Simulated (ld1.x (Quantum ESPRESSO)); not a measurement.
# Pseudopotential generation for Ge: RRKJ, LDA (PW92), part 2 of 2

Do these settings give a usable potential? It is generated, then checked for transferability, scattering, ghosts and hardness.

ld1.x (Quantum ESPRESSO) 7.5; LDA (PW92), scalar-relativistic. The steps go on from the part before.

**3. Testing the new file in other configurations**

The input, Ge.test.in:

```
 &input
   title='Ge', zed=32., rel=1, dft='PW', iswitch=2,
   config='[Ar] 3d10 4s2 4p2'
 /
 &test
   file_pseudo='Ge.UPF', nconf=10,
   configts(1)='3s2 3p6 3d10 4s2 4p2',
   configts(2)='3s2 3p6 3d10 4s2 4p1',
   configts(3)='3s2 3p6 3d10 4s2 4p0',
   configts(4)='3s2 3p6 3d10 4s1 4p0',
   configts(5)='3s2 3p6 3d10 4s1 4p3',
   configts(6)='3s2 3p6 3d10 4s1 4p2',
   configts(7)='3s2 3p6 3d10 4s0 4p4',
   configts(8)='3s2 3p5 3d10 4s2 4p2',
   configts(9)='3s2 3p6 3d10 4s2 4p2', lsdts(9)=1,
   configts(10)='3s2 3p6 3d10 4s2 4p1', lsdts(10)=1
 /
```

Started as:

```
$ ld1.x < Ge.test.in > Ge.test.out
```

Ge.test.out, the pseudopotential blocks:

```text
     ---------------------- Testing the pseudopotential ----------------------

     Ge
     scalar relativistic calculation

     atomic number is 32.00   valence charge is 22.00
     dft =PW   lsd =0 sic =0 latt =0  beta=0.20 tr2=1.0E-14
     mesh =1207 r(mesh) = 100.41023 xmin = -7.00 dx = 0.01250

     n l     nl             e AE (Ry)        e PS (Ry)    De AE-PS (Ry)
     1 0     3S   1( 2.00)      -12.32859      -12.32857       -0.00002
     2 1     3P   1( 6.00)       -8.48068       -8.48068       -0.00000
     3 2     3D   1(10.00)       -2.17258       -2.17260        0.00003
     2 0     4S   1( 2.00)       -0.87799       -0.86579       -0.01220  !
     3 1     4P   1( 2.00)       -0.29743       -0.30911        0.01168  !

     eps = 6.5E-15  iter = 22

     Etot =   -4191.798606 Ry,   -2095.899303 Ha,  -57032.325467 eV
     Etotps =  -588.359175 Ry,    -294.179588 Ha,   -8005.034386 eV

     Ekin =     347.493835 Ry,     173.746917 Ha,    4727.894479 eV
     Encl =   -1300.192212 Ry,    -650.096106 Ha,  -17690.016240 eV
     Ehrt =     496.032818 Ry,     248.016409 Ha,    6748.870306 eV
     Ecxc =     -58.348415 Ry,     -29.174207 Ha,    -793.870626 eV
     (Ecc =      -6.282418 Ry,      -3.141209 Ha,     -85.476646 eV)
     Epseu=     -73.345202 Ry,     -36.672601 Ha,    -997.912306 eV

     ---------------------- End of pseudopotential test ----------------------

     ---------------------- Testing the pseudopotential ----------------------

     Ge
     scalar relativistic calculation

     atomic number is 32.00   valence charge is 22.00
     dft =PW   lsd =0 sic =0 latt =0  beta=0.20 tr2=1.0E-14
     mesh =1207 r(mesh) = 100.41023 xmin = -7.00 dx = 0.01250

     n l     nl             e AE (Ry)        e PS (Ry)    De AE-PS (Ry)
     1 0     3S   1( 2.00)      -12.99607      -13.02022        0.02415  !
     2 1     3P   1( 6.00)       -9.14815       -9.17224        0.02409  !
     3 2     3D   1(10.00)       -2.83827       -2.86219        0.02392  !
     2 0     4S   1( 2.00)       -1.48042       -1.49144        0.01102  !
     3 1     4P   1( 1.00)       -0.84292       -0.88556        0.04264  !

     eps = 9.9E-15  iter = 22

     Etot =   -4191.237781 Ry,   -2095.618890 Ha,  -57024.695050 eV
     Etotps =  -587.771638 Ry,    -293.885819 Ha,   -7997.040538 eV
     dEtot_ae =       0.560825 Ry
     dEtot_ps =       0.587537 Ry,   Delta E=      -0.026712 Ry

     Ekin =     347.070999 Ry,     173.535500 Ha,    4722.141510 eV
     Encl =   -1285.033182 Ry,    -642.516591 Ha,  -17483.767121 eV
     Ehrt =     481.409070 Ry,     240.704535 Ha,    6549.904072 eV
     Ecxc =     -57.753321 Ry,     -28.876661 Ha,    -785.773968 eV
     (Ecc =      -6.282418 Ry,      -3.141209 Ha,     -85.476646 eV)
     Epseu=     -73.465205 Ry,     -36.732602 Ha,    -999.545031 eV

     ---------------------- End of pseudopotential test ----------------------

     ---------------------- Testing the pseudopotential ----------------------

     Ge
     scalar relativistic calculation

     atomic number is 32.00   valence charge is 22.00
     dft =PW   lsd =0 sic =0 latt =0  beta=0.20 tr2=1.0E-14
     mesh =1207 r(mesh) = 100.41023 xmin = -7.00 dx = 0.01250

     n l     nl             e AE (Ry)        e PS (Ry)    De AE-PS (Ry)
     1 0     3S   1( 2.00)      -13.80384      -13.85177        0.04793  !
     2 1     3P   1( 6.00)       -9.95571      -10.00348        0.04777  !
     3 2     3D   1(10.00)       -3.64177       -3.68935        0.04758  !
     2 0     4S   1( 2.00)       -2.17788       -2.21762        0.03973  !
     3 1     4P   1( 0.00)       -1.47859       -1.56190        0.08331  !

     eps = 4.5E-15  iter = 19

     Etot =   -4190.083132 Ry,   -2095.041566 Ha,  -57008.985260 eV
     Etotps =  -586.555070 Ry,    -293.277535 Ha,   -7980.488280 eV
     dEtot_ae =       1.715474 Ry
     dEtot_ps =       1.804106 Ry,   Delta E=      -0.088632 Ry

     Ekin =     346.365711 Ry,     173.182855 Ha,    4712.545571 eV
     Encl =   -1266.766267 Ry,    -633.383133 Ha,  -17235.233087 eV
     Ehrt =     464.602660 Ry,     232.301330 Ha,    6321.241214 eV
     Ecxc =     -57.029527 Ry,     -28.514763 Ha,    -775.926239 eV
     (Ecc =      -6.282418 Ry,      -3.141209 Ha,     -85.476646 eV)
     Epseu=     -73.727647 Ry,     -36.863823 Ha,   -1003.115738 eV

     ---------------------- End of pseudopotential test ----------------------

     ---------------------- Testing the pseudopotential ----------------------

     Ge
     scalar relativistic calculation

     atomic number is 32.00   valence charge is 22.00
     dft =PW   lsd =0 sic =0 latt =0  beta=0.20 tr2=1.0E-14
     mesh =1207 r(mesh) = 100.41023 xmin = -7.00 dx = 0.01250

     n l     nl             e AE (Ry)        e PS (Ry)    De AE-PS (Ry)
     1 0     3S   1( 2.00)      -14.83960      -14.88892        0.04933  !
     2 1     3P   1( 6.00)      -10.99032      -11.03951        0.04919  !
     3 2     3D   1(10.00)       -4.66587       -4.71703        0.05117  !
     2 0     4S   1( 1.00)       -3.00586       -3.07371        0.06785  !
     3 1     4P   1( 0.00)       -2.23564       -2.36161        0.12596  !

     eps = 6.0E-15  iter = 18

     Etot =   -4187.494877 Ry,   -2093.747438 Ha,  -56973.770244 eV
     Etotps =  -583.914055 Ry,    -291.957027 Ha,   -7944.555439 eV
     dEtot_ae =       4.303730 Ry
     dEtot_ps =       4.445121 Ry,   Delta E=      -0.141391 Ry

     Ekin =     346.219053 Ry,     173.109527 Ha,    4710.550192 eV
     Encl =   -1244.067686 Ry,    -622.033843 Ha,  -16926.403162 eV
     Ehrt =     444.619288 Ry,     222.309644 Ha,    6049.353594 eV
     Ecxc =     -56.135873 Ry,     -28.067936 Ha,    -763.767455 eV
     (Ecc =      -6.282418 Ry,      -3.141209 Ha,     -85.476646 eV)
     Epseu=     -74.548838 Ry,     -37.274419 Ha,   -1014.288608 eV

     ---------------------- End of pseudopotential test ----------------------

     ---------------------- Testing the pseudopotential ----------------------

     Ge
     scalar relativistic calculation

     atomic number is 32.00   valence charge is 22.00
     dft =PW   lsd =0 sic =0 latt =0  beta=0.20 tr2=1.0E-14
     mesh =1207 r(mesh) = 100.41023 xmin = -7.00 dx = 0.01250

     n l     nl             e AE (Ry)        e PS (Ry)    De AE-PS (Ry)
     1 0     3S   1( 2.00)      -12.45879      -12.43957       -0.01921  !
     2 1     3P   1( 6.00)       -8.61044       -8.59131       -0.01913  !
     3 2     3D   1(10.00)       -2.29897       -2.28121       -0.01775  !
     2 0     4S   1( 1.00)       -0.94891       -0.92876       -0.02015  !
     3 1     4P   1( 3.00)       -0.34711       -0.35358        0.00647  !

     eps = 7.0E-15  iter = 25

     Etot =   -4191.207254 Ry,   -2095.603627 Ha,  -57024.279707 eV
     Etotps =  -587.793030 Ry,    -293.896515 Ha,   -7997.331592 eV
     dEtot_ae =       0.591353 Ry
     dEtot_ps =       0.566145 Ry,   Delta E=       0.025208 Ry

     Ekin =     348.179233 Ry,     174.089616 Ha,    4737.219796 eV
     Encl =   -1297.863893 Ry,    -648.931947 Ha,  -17658.337845 eV
     Ehrt =     493.827146 Ry,     246.913573 Ha,    6718.860610 eV
     Ecxc =     -58.245524 Ry,     -29.122762 Ha,    -792.470727 eV
     (Ecc =      -6.282418 Ry,      -3.141209 Ha,     -85.476646 eV)
     Epseu=     -73.689993 Ry,     -36.844996 Ha,   -1002.603425 eV

     ---------------------- End of pseudopotential test ----------------------

     ---------------------- Testing the pseudopotential ----------------------

     Ge
     scalar relativistic calculation

     atomic number is 32.00   valence charge is 22.00
     dft =PW   lsd =0 sic =0 latt =0  beta=0.20 tr2=1.0E-14
     mesh =1207 r(mesh) = 100.41023 xmin = -7.00 dx = 0.01250

     n l     nl             e AE (Ry)        e PS (Ry)    De AE-PS (Ry)
     1 0     3S   1( 2.00)      -13.12612      -13.12844        0.00233
     2 1     3P   1( 6.00)       -9.27770       -9.28005        0.00235
     3 2     3D   1(10.00)       -2.96429       -2.96795        0.00365
     2 0     4S   1( 1.00)       -1.55267       -1.55360        0.00092
     3 1     4P   1( 2.00)       -0.89974       -0.93367        0.03394  !

     eps = 9.4E-15  iter = 13

     Etot =   -4190.592552 Ry,   -2095.296276 Ha,  -57015.916270 eV
     Etotps =  -587.158618 Ry,    -293.579309 Ha,   -7988.699971 eV
     dEtot_ae =       1.206054 Ry
     dEtot_ps =       1.200557 Ry,   Delta E=       0.005496 Ry

     Ekin =     347.804502 Ry,     173.902251 Ha,    4732.121320 eV
     Encl =   -1282.774335 Ry,    -641.387167 Ha,  -17453.033946 eV
     Ehrt =     479.292164 Ry,     239.646082 Ha,    6521.102100 eV
     Ecxc =     -57.652088 Ry,     -28.826044 Ha,    -784.396618 eV
     (Ecc =      -6.282418 Ry,      -3.141209 Ha,     -85.476646 eV)
     Epseu=     -73.828861 Ry,     -36.914431 Ha,   -1004.492827 eV

     ---------------------- End of pseudopotential test ----------------------

     ---------------------- Testing the pseudopotential ----------------------

     Ge
     scalar relativistic calculation

     atomic number is 32.00   valence charge is 22.00
     dft =PW   lsd =0 sic =0 latt =0  beta=0.20 tr2=1.0E-14
     mesh =1207 r(mesh) = 100.41023 xmin = -7.00 dx = 0.01250

     n l     nl             e AE (Ry)        e PS (Ry)    De AE-PS (Ry)
     1 0     3S   1( 2.00)      -12.57981      -12.54148       -0.03832  !
     2 1     3P   1( 6.00)       -8.73098       -8.69282       -0.03816  !
     3 2     3D   1(10.00)       -2.41612       -2.38077       -0.03535  !
     2 0     4S   1( 0.00)       -1.01257       -0.98527       -0.02730  !
     3 1     4P   1( 4.00)       -0.39187       -0.39384        0.00197

     eps = 4.4E-15  iter = 24

     Etot =   -4190.595872 Ry,   -2095.297936 Ha,  -57015.961434 eV
     Etotps =  -587.209555 Ry,    -293.604777 Ha,   -7989.392998 eV
     dEtot_ae =       1.202734 Ry
     dEtot_ps =       1.149621 Ry,   Delta E=       0.053113 Ry

     Ekin =     348.912701 Ry,     174.456351 Ha,    4747.199140 eV
     Encl =   -1295.744120 Ry,    -647.872060 Ha,  -17629.496869 eV
     Ehrt =     491.824432 Ry,     245.912216 Ha,    6691.612286 eV
     Ecxc =     -58.157100 Ry,     -29.078550 Ha,    -791.267653 eV
     (Ecc =      -6.282418 Ry,      -3.141209 Ha,     -85.476646 eV)
     Epseu=     -74.045467 Ry,     -37.022734 Ha,   -1007.439903 eV

     ---------------------- End of pseudopotential test ----------------------

     ---------------------- Testing the pseudopotential ----------------------

     Ge
     scalar relativistic calculation

     atomic number is 32.00   valence charge is 22.00
     dft =PW   lsd =0 sic =0 latt =0  beta=0.20 tr2=1.0E-14
     mesh =1207 r(mesh) = 100.41023 xmin = -7.00 dx = 0.01250

     n l     nl             e AE (Ry)        e PS (Ry)    De AE-PS (Ry)
     1 0     3S   1( 2.00)      -13.87542      -13.87831        0.00289
     2 1     3P   1( 5.00)      -10.01146      -10.01376        0.00230
     3 2     3D   1(10.00)       -3.64084       -3.64855        0.00772  !
     2 0     4S   1( 2.00)       -1.69363       -1.68159       -0.01203  !
     3 1     4P   1( 2.00)       -0.98510       -1.01964        0.03455  !

     eps = 2.5E-15  iter = 21

     Etot =   -4182.577085 Ry,   -2091.288543 Ha,  -56906.860288 eV
     Etotps =  -579.131781 Ry,    -289.565891 Ha,   -7879.489295 eV
     dEtot_ae =       9.221521 Ry
     dEtot_ps =       9.227394 Ry,   Delta E=      -0.005873 Ry

     Ekin =     352.279385 Ry,     176.139693 Ha,    4793.005212 eV
     Encl =   -1263.170309 Ry,    -631.585154 Ha,  -17186.307585 eV
     Ehrt =     466.186546 Ry,     233.093273 Ha,    6342.791077 eV
     Ecxc =     -56.579161 Ry,     -28.289580 Ha,    -769.798699 eV
     (Ecc =      -6.282418 Ry,      -3.141209 Ha,     -85.476646 eV)
     Epseu=     -77.848243 Ry,     -38.924121 Ha,   -1059.179300 eV

     ---------------------- End of pseudopotential test ----------------------

     ---------------------- Testing the pseudopotential ----------------------

     Ge
     scalar relativistic calculation

     atomic number is 32.00   valence charge is 22.00
     dft =PW   lsd =1 sic =0 latt =0  beta=0.20 tr2=1.0E-14
     mesh =1207 r(mesh) = 100.41023 xmin = -7.00 dx = 0.01250

     n l     nl             e AE (Ry)        e PS (Ry)    De AE-PS (Ry)
     1 0     3S   1( 1.00)      -12.31711      -12.32289        0.00578  !
     2 1     3P   1( 3.00)       -8.46980       -8.47552        0.00572  !
     3 2     3D   1( 5.00)       -2.16472       -2.16996        0.00525  !
     2 0     4S   1( 1.00)       -0.90915       -0.89022       -0.01893  !
     3 1     4P   1( 2.00)       -0.32852       -0.33259        0.00407
     1 0     3S   2( 1.00)      -12.31187      -12.31621        0.00434
     2 1     3P   2( 3.00)       -8.46340       -8.46781        0.00441
     3 2     3D   2( 5.00)       -2.15228       -2.15725        0.00496
     2 0     4S   2( 1.00)       -0.81680       -0.82443        0.00764  !
     3 1     4P   2( 0.00)       -0.23882       -0.27125        0.03243  !

     eps = 9.5E-15  iter = 21

     Etot =   -4191.842901 Ry,   -2095.921451 Ha,  -57032.928132 eV
     Etotps =  -588.389764 Ry,    -294.194882 Ha,   -8005.450562 eV
     dEtot_ae =      -0.044295 Ry
     dEtot_ps =      -0.030588 Ry,   Delta E=      -0.013707 Ry

     Ekin =     347.517182 Ry,     173.758591 Ha,    4728.212129 eV
     Encl =   -1300.392235 Ry,    -650.196118 Ha,  -17692.737692 eV
     Ehrt =     496.218939 Ry,     248.109469 Ha,    6751.402601 eV
     Ecxc =     -58.390404 Ry,     -29.195202 Ha,    -794.441924 eV
     (Ecc =      -6.282418 Ry,      -3.141209 Ha,     -85.476646 eV)
     Epseu=     -73.343244 Ry,     -36.671622 Ha,    -997.885677 eV

     ---------------------- End of pseudopotential test ----------------------

     ---------------------- Testing the pseudopotential ----------------------

     Ge
     scalar relativistic calculation

     atomic number is 32.00   valence charge is 22.00
     dft =PW   lsd =1 sic =0 latt =0  beta=0.20 tr2=1.0E-14
     mesh =1207 r(mesh) = 100.41023 xmin = -7.00 dx = 0.01250

     n l     nl             e AE (Ry)        e PS (Ry)    De AE-PS (Ry)
     1 0     3S   1( 1.00)      -12.99469      -13.02037        0.02568  !
     2 1     3P   1( 3.00)       -9.14715       -9.17272        0.02557  !
     3 2     3D   1( 5.00)       -2.83918       -2.86422        0.02504  !
     2 0     4S   1( 1.00)       -1.50546       -1.50925        0.00378
     3 1     4P   1( 1.00)       -0.86819       -0.90257        0.03438  !
     1 0     3S   2( 1.00)      -12.99127      -13.01606        0.02479  !
     2 1     3P   2( 3.00)       -9.14297       -9.16775        0.02478  !
     3 2     3D   2( 5.00)       -2.83115       -2.85614        0.02499  !
     2 0     4S   2( 1.00)       -1.44712       -1.46961        0.02248  !
     3 1     4P   2( 0.00)       -0.80899       -0.86494        0.05595  !

     eps = 9.3E-15  iter = 25

     Etot =   -4191.252450 Ry,   -2095.626225 Ha,  -57024.894632 eV
     Etotps =  -587.781030 Ry,    -293.890515 Ha,   -7997.168311 eV
     dEtot_ae =       0.546156 Ry
     dEtot_ps =       0.578146 Ry,   Delta E=      -0.031990 Ry

     Ekin =     347.078338 Ry,     173.539169 Ha,    4722.241356 eV
     Encl =   -1285.078239 Ry,    -642.539119 Ha,  -17484.380155 eV
     Ehrt =     481.448895 Ry,     240.724447 Ha,    6550.445917 eV
     Ecxc =     -57.765253 Ry,     -28.882626 Ha,    -785.936299 eV
     (Ecc =      -6.282418 Ry,      -3.141209 Ha,     -85.476646 eV)
     Epseu=     -73.464771 Ry,     -36.732386 Ha,    -999.539130 eV

     ---------------------- End of pseudopotential test ----------------------
```

The tests as a table, with energies relative to 3s2 3p6 3d10 4s2 4p2. Spin-polarised rows fill open shells by Hund's rule and count from the unpolarised reference.

```tsv
valence configuration	charge	ΔE all-electron (eV)	error AE − PS (meV)
3s2 3p6 3d10 4s2 4p1	+1	7.630	-363
3s2 3p6 3d10 4s2 4p0	+2	23.340	-1206
3s2 3p6 3d10 4s1 4p0	+3	58.555	-1924
3s2 3p6 3d10 4s1 4p3	0	8.046	+343
3s2 3p6 3d10 4s1 4p2	+1	16.409	+75
3s2 3p6 3d10 4s0 4p4	0	16.364	+723
3s2 3p5 3d10 4s2 4p2	+1	125.465	-80
3s2 3p6 3d10 4s2 4p2 (spin-polarised)	0	-0.603	-186
3s2 3p6 3d10 4s2 4p1 (spin-polarised)	+1	7.431	-435
```

**4. Logarithmic derivatives**

Taken from the files of the generation run. The phase is arctan(r·u′/u) with u = r·R, unwrapped, with energies in Ry. A pole is an energy at which the radial function vanishes at the test radius. The pseudo phase is shifted by a multiple of π to meet the all-electron one at the reference energy. Levels narrower than the energy grid can be missing from the poles. The last column is the largest difference on the grid between −1 and +1 Ry.

```tsv
channel	radius (bohr)	reference (Ry)	poles AE	poles PS	window around the reference with phases within 0.05 rad (Ry)	largest difference near zero (rad)
s	1.20	-12.33	-11.45	-11.44	below 2.3	0.023
p	1.20	-8.48	-7.36	-7.36	below 1.9	0.029
d	1.20	-2.17	-0.64	-0.63	the whole range	0.005
```

Phases (rad) along the scan:

```csv
E (Ry),p AE,p PS,d AE,d PS
-14.00,1.271,1.271,1.339,1.340
-13.04,1.240,1.239,1.330,1.330
-12.08,1.191,1.191,1.319,1.319
-11.12,1.101,1.100,1.306,1.306
-10.16,0.863,0.861,1.291,1.291
-9.20,-0.300,-0.303,1.272,1.273
-8.24,-1.359,-1.359,1.248,1.249
-7.28,-1.582,-1.582,1.216,1.218
-6.32,-1.673,-1.674,1.171,1.173
-5.36,-1.728,-1.730,1.098,1.100
-4.40,-1.769,-1.772,0.956,0.959
-3.44,-1.805,-1.809,0.554,0.558
-2.48,-1.840,-1.847,-0.690,-0.690
-1.52,-1.877,-1.887,-1.374,-1.373
-0.56,-1.919,-1.934,-1.583,-1.580
0.40,-1.969,-1.992,-1.686,-1.682
1.36,-2.032,-2.070,-1.756,-1.750
2.32,-2.116,-2.179,-1.816,-1.807
3.28,-2.233,-2.347,-1.874,-1.861
4.24,-2.405,-2.618,-1.940,-1.920
```

**5. Cutoff and ghost test in a Bessel basis**

A separate test, outside the generator: the pseudo-atom's Hamiltonian at the reference potential is diagonalised in spherical Bessel functions j_l(qr) that vanish at 20 bohr, with q² up to the cutoff.

All-electron valence levels (Ry): 3s -12.3286, 4s -0.8780, 3p -8.4807, 4p -0.2974, 3d -2.1726. The lowest levels of each channel (Ry) by cutoff; the last column sums, over occupied levels, occupation times the distance from the level at 400 Ry. A positive value at high cutoff is not a bound level.

| cutoff (Ry) | s #1 | s #2 | p #1 | p #2 | d #1 | f #1 | Σ f·Δε (mRy) |
| --- | --- | --- | --- | --- | --- | --- | --- |
| 8 | -8.0691 | -0.4372 | -1.9088 | -0.0293 | 0.0540 | 0.1098 | 71633.1 |
| 18 | -9.3871 | -0.5944 | -4.4656 | -0.1106 | 0.0513 | 0.1098 | 53152.0 |
| 35 | -9.6282 | -0.6126 | -7.1997 | -0.2174 | 0.0411 | 0.1098 | 35914.0 |
| 55 | -10.6565 | -0.7000 | -8.1896 | -0.2719 | -0.0798 | 0.1098 | 26424.4 |
| 90 | -11.8523 | -0.8145 | -8.4707 | -0.3013 | -0.8343 | 0.1098 | 14513.5 |
| 140 | -12.2966 | -0.8619 | -8.4807 | -0.3084 | -1.9318 | 0.1098 | 2480.8 |
| 230 | -12.3285 | -0.8658 | -8.4807 | -0.3091 | -2.1719 | 0.1098 | 6.9 |
| 400 | -12.3286 | -0.8658 | -8.4807 | -0.3091 | -2.1726 | 0.1098 | 0.0 |

The sum stays within 10 mRy from 230 Ry and within 1 mRy only somewhere over 300 Ry. The sum leaves out empty levels, which can need more. Ghost test: no level below the all-electron spectrum of its channel (s, p, d, f tested).

**6. Summary of results**

This closing draws on all 2 parts.

| quantity | value |
| --- | --- |
| cutoffs for 10 and 1 mRy, occupied levels | 230 Ry and over 300 Ry |
| bound ghosts | none found |
| largest miss of a reference level | 166 meV (4s) |
| largest test error (AE − PS), unpolarised tests | -1924 meV, for 3s2 3p6 3d10 4s1 4p0 |
| largest phase difference near zero energy, channels read | 0.029 rad |

**Reading.** Already in the reference configuration the 4s level is off by 166 meV; it has no partial wave or projector of its own. By total energies transferability is poor: the largest error is 1924 meV on 58.6 eV, for 3s2 3p6 3d10 4s1 4p0. That test lies far up in energy; among those under 40 eV, nearer to bonding, the largest error is 1206 meV. It counts as very hard, with 230 Ry needed at the looser tolerance. The tighter tolerance needs over 300 Ry, and converged work needs a cutoff nearer that. No bound ghost shows below the valence levels. Near zero energy the phases of the channels with partial waves agree within 0.029 rad.

Time and hardware: the run behind this needed 1.5 s (wall time) on one thread (processor not recorded).
